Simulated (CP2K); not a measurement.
# GFN2-xTB run of InHF2 (SMILES [F][InH][F])

What is the vertical ionisation energy of InHF2 at GFN2-xTB? 

Program for the calculation: CP2K 2026.2.

2 further runs of the same task are left out: 2 set aside as unsound or not needed.

**1. The molecule**

The species is InHF2 (4 atoms), meant as a singlet with charge 0. SMILES: `[F][InH][F]`. The shape is that of a PBE0-D4/def2-TZVP optimisation.

Bond lengths: F1–In2 1.935 Å, In2–F3 1.935 Å, In2–H4 1.681 Å. Angles: F1–In2–F3 106.8°, F1–In2–H4 126.6°, F3–In2–H4 126.6°.

**2. The energy at GFN2-xTB**

Contents of molecule.xyz:

```xyz
4

F     -1.694300    -0.668800     0.241700
In     0.043800     0.113800    -0.088400
F      1.340800    -1.004700     0.811200
H      0.365400     1.499400    -0.984800
```

Contents of molecule.inp:

```
&GLOBAL
  PROJECT_NAME molecule
  RUN_TYPE ENERGY
  PRINT_LEVEL MEDIUM
&END GLOBAL

&FORCE_EVAL
  METHOD Quickstep
  &DFT
    &QS
      METHOD XTB
      EPS_DEFAULT 1.0E-10
      &XTB
        GFN_TYPE TBLITE
        &TBLITE
          METHOD GFN2
        &END TBLITE
        CHECK_ATOMIC_CHARGES F
      &END XTB
    &END QS
    &POISSON
      PERIODIC NONE
      POISSON_SOLVER ANALYTIC
    &END POISSON
    &SCF
      SCF_GUESS ATOMIC
      EPS_SCF 1.0E-06
      MAX_SCF 150
      ADDED_MOS 8
      &DIAGONALIZATION
        ALGORITHM STANDARD
      &END DIAGONALIZATION
      &MIXING
        METHOD DIRECT_P_MIXING
        ALPHA 0.4
      &END MIXING
      &SMEAR ON
        METHOD FERMI_DIRAC
        ELECTRONIC_TEMPERATURE [K] 300
      &END SMEAR
    &END SCF
    &PRINT
      &MOMENTS
        PERIODIC F
        REFERENCE COM
        MAX_MOMENT 1
      &END MOMENTS
      &MO ON
        ENERGIES T
        OCCUPATION_NUMBERS T
        NDIGITS 6
        &EACH
          QS_SCF 0
        &END EACH
        ADD_LAST NUMERIC
      &END MO
      &HIRSHFELD OFF
      &END HIRSHFELD
    &END PRINT
  &END DFT
  &SUBSYS
    &CELL
      ABC 11 10.5 9.8
      PERIODIC NONE
    &END CELL
    &TOPOLOGY
      COORD_FILE_NAME molecule.xyz
      COORD_FILE_FORMAT XYZ
      &CENTER_COORDINATES
      &END CENTER_COORDINATES
    &END TOPOLOGY
  &END SUBSYS
&END FORCE_EVAL
```

Command:

```
$ OMP_NUM_THREADS=1 cp2k.psmp molecule.inp > molecule.out
```

Log:

```text
CP2K| version string:                                       CP2K version 2026.2
 CP2K| Input file name                                              molecule.inp

 GLOBAL| Basis set file name                                           BASIS_SET
 GLOBAL| Potential file name                                           POTENTIAL
 GLOBAL| Coordinate file name                                       molecule.xyz
 GLOBAL| Method name                                                        CP2K
 GLOBAL| Project name                                                   molecule
 GLOBAL| Run type                                                         ENERGY
 GLOBAL| FFT library                                                       FFTW3
 GLOBAL| Diagonalization library                                       ScaLAPACK
 GLOBAL| Global print level                                               MEDIUM
 GLOBAL| Total number of message passing processes                             1
 GLOBAL| Number of threads for this process                                    1
 GLOBAL| CPU model name                                                  UNKNOWN

 CELL| Volume [angstrom^3]:                                          1131.900000
 CELL| Vector a [angstrom]:      11.000     0.000     0.000   |a| =    11.000000
 CELL| Vector b [angstrom]:       0.000    10.500     0.000   |b| =    10.500000
 CELL| Vector c [angstrom]:       0.000     0.000     9.800   |c| =     9.800000
 CELL| Angle (b,c), alpha [degree]:                                    90.000000
 CELL| Angle (a,c), beta  [degree]:                                    90.000000
 CELL| Angle (a,b), gamma [degree]:                                    90.000000
 CELL| Numerically orthorhombic:                                             YES
 CELL| Periodicity                                                          NONE

 GENERATE|  Preliminary Number of Bonds generated:                             0
 GENERATE|  Achieved consistency in connectivity generation.

                  #####   #####        #     #   #     #       #
                 #     # #     #      #    ##### #     #   # #####  ####
                 #     # #           #       #   ###   #       #   #    #
                 #     #  #####     #        #   #  #  #   #   #   ######
                 #   # #       #   #         #   #   # #   #   #   #
                 #    #  #     #  #          #   #  #  # # #   #    #   #
                  #### #  #####  #           #   ###   ##  #   #     ###

                                   GFN2-xTB
                                 Version 0.0
                            Johann V. Pototschnig

 xTB| Parameter file                                             xTB1_parameters
 xTB| Basis expansion STO-NG                                                   6
 xTB| Basis expansion STO-NG for Hydrogen                                      4
 xTB| Repulsive pair potential accuracy                               0.1000E-09
 xTB| Repulsive enhancement factor                                      0.000000
 xTB| Halogen interaction potential                                            T
 xTB| Halogen interaction potential cutoff radius                         20.000
 xTB| Nonbonded interactions                                                   F
 xTB| vdW potential type:                                              DFTD3(BJ)
 xTB| D3 Dispersion: Parameter                                         dftd3.dat
 xTB| Huckel constants ks kp kd                        1.850     2.250     2.000
 xTB| Huckel constants ksp k2sh                                  2.080     2.850
 xTB| Mataga-Nishimoto exponent                                            2.000
 xTB| Repulsion potential exponent                                         1.500
 xTB| Coordination number scaling kcn(s) kcn(p) kc     0.006    -0.003    -0.005
 xTB| Electronegativity scaling                                           -0.007
 xTB| Halogen potential scaling kxr kx2                          1.300     0.440
 xTB| SCC mixer:                                                       AUTO
 xTB| tblite accuracy:                                                 1.000E+00
 xTB| tblite SCC mixer damping:                                            0.400
 xTB| tblite SCC mixer iterations:                                           250
 xTB| tblite SCC mixer memory:                                               250
 xTB| tblite SCC mixer solver:                                         GVD
 xTB| tblite SCC mixer omega0:                                         1.000E-02
 xTB| tblite SCC mixer min weight:                                     1.000E+00
 xTB| tblite SCC mixer max weight:                                     1.000E+05
 xTB| tblite SCC mixer weight factor:                                  1.000E-02

 ATOMIC KIND INFORMATION

  1. Atomic kind: F                                     Number of atoms:       2

     Orbital Basis Set                                                 F _STO-4G

       Number of orbital shell sets:                                           2
       Number of orbital shells:                                               2
       Number of primitive Cartesian functions:                                8
       Number of Cartesian basis functions:                                    4
       Number of spherical basis functions:                                    4
       Norm type:                                                              3

     AE Potential information for                                       Fluorine
       Gaussian exponent of the core charge distribution:               3.858025
       Electronic configuration (s p d ...):                       2   5   0   0

  2. Atomic kind: In                                    Number of atoms:       1

     Orbital Basis Set                                                 In_STO-4G

       Number of orbital shell sets:                                           3
       Number of orbital shells:                                               3
       Number of primitive Cartesian functions:                               11
       Number of Cartesian basis functions:                                   10
       Number of spherical basis functions:                                    9
       Norm type:                                                              3

     AE Potential information for                                         Indium
       Gaussian exponent of the core charge distribution:               0.964506
       Electronic configuration (s p d ...):                       2   1   0   0

  3. Atomic kind: H                                     Number of atoms:       1

     Orbital Basis Set                                                 H _STO-3G

       Number of orbital shell sets:                                           1
       Number of orbital shells:                                               1
       Number of primitive Cartesian functions:                                3
       Number of Cartesian basis functions:                                    1
       Number of spherical basis functions:                                    1
       Norm type:                                                              3

     AE Potential information for                                       Hydrogen
       Gaussian exponent of the core charge distribution:              12.500000
       Electronic configuration (s p d ...):                       1   0   0   0

 MOLECULE KIND INFORMATION

 All atoms are their own molecule, skipping detailed information

 TOTAL NUMBERS AND MAXIMUM NUMBERS

  Total number of            - Atomic kinds:                                   3
                             - Atoms:                                          4
                             - Shell sets:                                     8
                             - Shells:                                         8
                             - Primitive Cartesian functions:                 30
                             - Cartesian basis functions:                     19
                             - Spherical basis functions:                     18

  Maximum angular momentum of the orbital basis functions:                     2

 MODULE QUICKSTEP: ATOMIC COORDINATES IN ANGSTROM

   Atom Kind Element         X             Y             Z       Z(eff)     Mass
      1    1 F     9      3.982450      4.333850      5.228500   7.0000  18.9984
      2    2 In   49      5.720550      5.116450      4.898400   3.0000 114.8180
      3    1 F     9      7.017550      3.997950      5.798000   7.0000  18.9984
      4    3 H     1      6.042150      6.502050      4.002000   1.0000   1.0079

 SCF PARAMETERS         Density guess:                                    ATOMIC
                        --------------------------------------------------------
                        max_scf:                                             150
                        max_scf_history:                                       0
                        max_diis:                                              4
                        --------------------------------------------------------
                        eps_scf:                                        1.00E-06
                        eps_scf_history:                                0.00E+00
                        eps_diis:                                       1.00E-01
                        eps_eigval:                                     1.00E-05
                        --------------------------------------------------------
                        level_shift [a.u.]:                             0.000000
                        added MOs                                         9    0
                        --------------------------------------------------------
                        Mixing method:                           DIRECT_P_MIXING
                        --------------------------------------------------------
                        Smear method:                                FERMI_DIRAC
                        Electronic temperature [K]:                        300.0
                        Electronic temperature [a.u.]:                  9.50E-04
                        Accuracy threshold:                             1.00E-10
                        --------------------------------------------------------
                        No outer SCF

 PW_GRID| Information for grid number                                          1
 PW_GRID| Cutoff [a.u.]                                                      1.0
 PW_GRID| spherical cutoff:                                                   NO
 PW_GRID|   Bounds   1             -4       4                Points:           9
 PW_GRID|   Bounds   2             -4       4                Points:           9
 PW_GRID|   Bounds   3             -4       4                Points:           9
 PW_GRID| Volume element (a.u.^3)   10.48         Volume (a.u.^3)      7638.4399
 PW_GRID| Grid span                                                    FULLSPACE

 POISSON| Solver                                                        ANALYTIC
 POISSON| Periodicity                                                       NONE

 Extrapolation method: initial_guess

 Number of electrons:                                                         18
 Number of occupied orbitals:                                                  9
 Number of molecular orbitals:                                                18

 Number of orbital functions:                                                 18
 Number of independent orbital functions:                                     18

 SCF WAVEFUNCTION OPTIMIZATION

  Step     Update method      Time    Convergence         Total energy    Change
  ------------------------------------------------------------------------------
     1 TBLite/Diag 0.40E+00    0.0     1.44493353       -10.3810280904 -1.04E+01
     2 TBLite/Diag 0.40E+00    0.0     0.88134690       -11.1744405699 -7.93E-01
     3 TBLite/Diag 0.40E+00    0.0     0.27221400       -11.2467592841 -7.23E-02
     4 TBLite/Diag 0.40E+00    0.0     0.04999318       -11.2508066493 -4.05E-03
     5 TBLite/Diag 0.40E+00    0.0     0.03969504       -11.2509045850 -9.79E-05
     6 TBLite/Diag 0.40E+00    0.0     0.03019130       -11.2511276712 -2.23E-04
     7 TBLite/Diag 0.40E+00    0.0     0.02013731       -11.2510604180  6.73E-05
     8 TBLite/Diag 0.40E+00    0.0     0.01534907       -11.2511589603 -9.85E-05
     9 TBLite/Diag 0.40E+00    0.0     0.00059984       -11.2511593230 -3.63E-07
    10 TBLite/Diag 0.40E+00    0.0     0.00008182       -11.2511593315 -8.47E-09
    11 TBLite/Diag 0.40E+00    0.0     0.00004935       -11.2511593335 -1.99E-09
    12 TBLite/Diag 0.40E+00    0.0     0.00001391       -11.2511593336 -8.78E-11
    13 TBLite/Diag 0.40E+00    0.0     0.00000066       -11.2511593336 -4.76E-13

  *** SCF run converged in    13 steps ***

  Core Hamiltonian energy:                                    -11.31501925228769
  Repulsive potential energy:                                   0.00847034776145
  Electrostatic energy:                                         0.05648273417919
  Self-consistent dispersion energy:                           -0.00109330570733
  Non-self consistent dispersion energy:                        0.00000014246437
  Correction for halogen bonding:                               0.00000000000000
  Electronic entropic energy:                                  -0.00000000000000
  Fermi energy:                                                -0.37667355800500

  Total energy:                                               -11.25115933359000
  Total energy (extrapolated to T->0):                        -11.25115933359000

 MULLIKEN POPULATION ANALYSIS

  # Atom   Element   Kind        Atomic population                    Net charge
       1     F          1                 7.282075                     -0.282075
       3     F          1                 7.282085                     -0.282085
       2     In         2                 2.563445                      0.436555
       4     H          3                 0.872394                      0.127606
 # Total charge                          18.000000                     -0.000000

 TB_DIPOLE| Dipole type                                             non-periodic
 TB_DIPOLE| Ref. Point [Bohr]      10.71130363       9.24213547       9.53254308
 TB_DIPOLE| Moment [a.u.]           0.31265087       1.34751596      -0.87166008
 TB_DIPOLE| Moment [Debye]          0.79467916       3.42504361      -2.21553872
 TB_DIPOLE| Derivative [a.u.]       0.00000000       0.00000000       0.00000000

 MO| EIGENVALUES AND OCCUPATION NUMBERS
 MO|
 MO|  Index      Eigenvalue [a.u.]        Eigenvalue [eV]             Occupation
 MO|      1              -0.790734             -21.516962               2.000000
 MO|      2              -0.790675             -21.515354               2.000000
 MO|      3              -0.599355             -16.309292               2.000000
 MO|      4              -0.494704             -13.461580               2.000000
 MO|      5              -0.492367             -13.397978               2.000000
 MO|      6              -0.490608             -13.350117               2.000000
 MO|      7              -0.486745             -13.245013               2.000000
 MO|      8              -0.485918             -13.222490               2.000000
 MO|      9              -0.480618             -13.078269               2.000000
 MO|     10              -0.343748              -9.353846               0.000000
 MO|     11              -0.190235              -5.176570               0.000000
 MO|     12              -0.109590              -2.982105               0.000000
 MO|     13              -0.070183              -1.909776               0.000000
 MO|     14              -0.046080              -1.253896               0.000000
 MO|     15              -0.032626              -0.887806               0.000000
 MO|     16               0.111554               3.035541               0.000000
 MO|     17               0.505042              13.742892               0.000000
 MO|     18               0.625141              17.010956               0.000000
 MO| Sum:                                                              18.000000
 MO| E(Fermi):           -0.376674 a.u.        -10.249809 eV
 MO| Band gap:            0.136870 a.u.          3.724424 eV

 ENERGY| Total FORCE_EVAL ( QS ) energy [hartree]            -11.251159333590003

 MEMORY| Estimated peak process memory [MiB]                                 139

 -------------------------------------------------------------------------------
 ----                             MULTIGRID INFO                            ----
 -------------------------------------------------------------------------------
 total grid count     :           506              cutoff [a.u.]            1.00

 -------------------------------------------------------------------------------
 -                                                                             -
 -                                T I M I N G                                  -
 -                                                                             -
 -------------------------------------------------------------------------------
 SUBROUTINE                       CALLS  ASD         SELF TIME        TOTAL TIME
                                MAXIMUM       AVERAGE  MAXIMUM  AVERAGE  MAXIMUM
 CP2K                                 1  1.0    0.002    0.002    0.021    0.021
 qs_energies                          1  2.0    0.000    0.000    0.014    0.014
 scf_env_do_scf                       1  3.0    0.000    0.000    0.012    0.012
 scf_env_do_scf_inner_loop           13  4.0    0.001    0.001    0.012    0.012
 qs_scf_new_mos                      13  5.0    0.000    0.000    0.009    0.009
 calculate_dm_sparse                 14  6.0    0.000    0.000    0.006    0.006
 cp_dbcsr_plus_fm_fm_t               14  7.0    0.000    0.000    0.006    0.006
 dbcsr_multiply_generic              14  8.0    0.000    0.000    0.004    0.004
 qs_init_subsys                       1  2.0    0.001    0.001    0.002    0.002
 make_m2s                            28  9.0    0.000    0.000    0.002    0.002
 copy_dbcsr_to_fm                    27  6.4    0.000    0.000    0.002    0.002
 qs_diis_b_step                      12  6.0    0.000    0.000    0.002    0.002
 dbcsr_complete_redistribute         55  8.2    0.001    0.001    0.002    0.002
 qs_ks_update_qs_env                 13  5.0    0.000    0.000    0.001    0.001
 topology_control                     1  2.0    0.000    0.000    0.001    0.001
 -------------------------------------------------------------------------------

 -------------------------------------------------------------------------------
```

It took 0.22 s on 1 thread of Arm Neoverse V2, shared host.

(Part 1 of 2 ends here.)
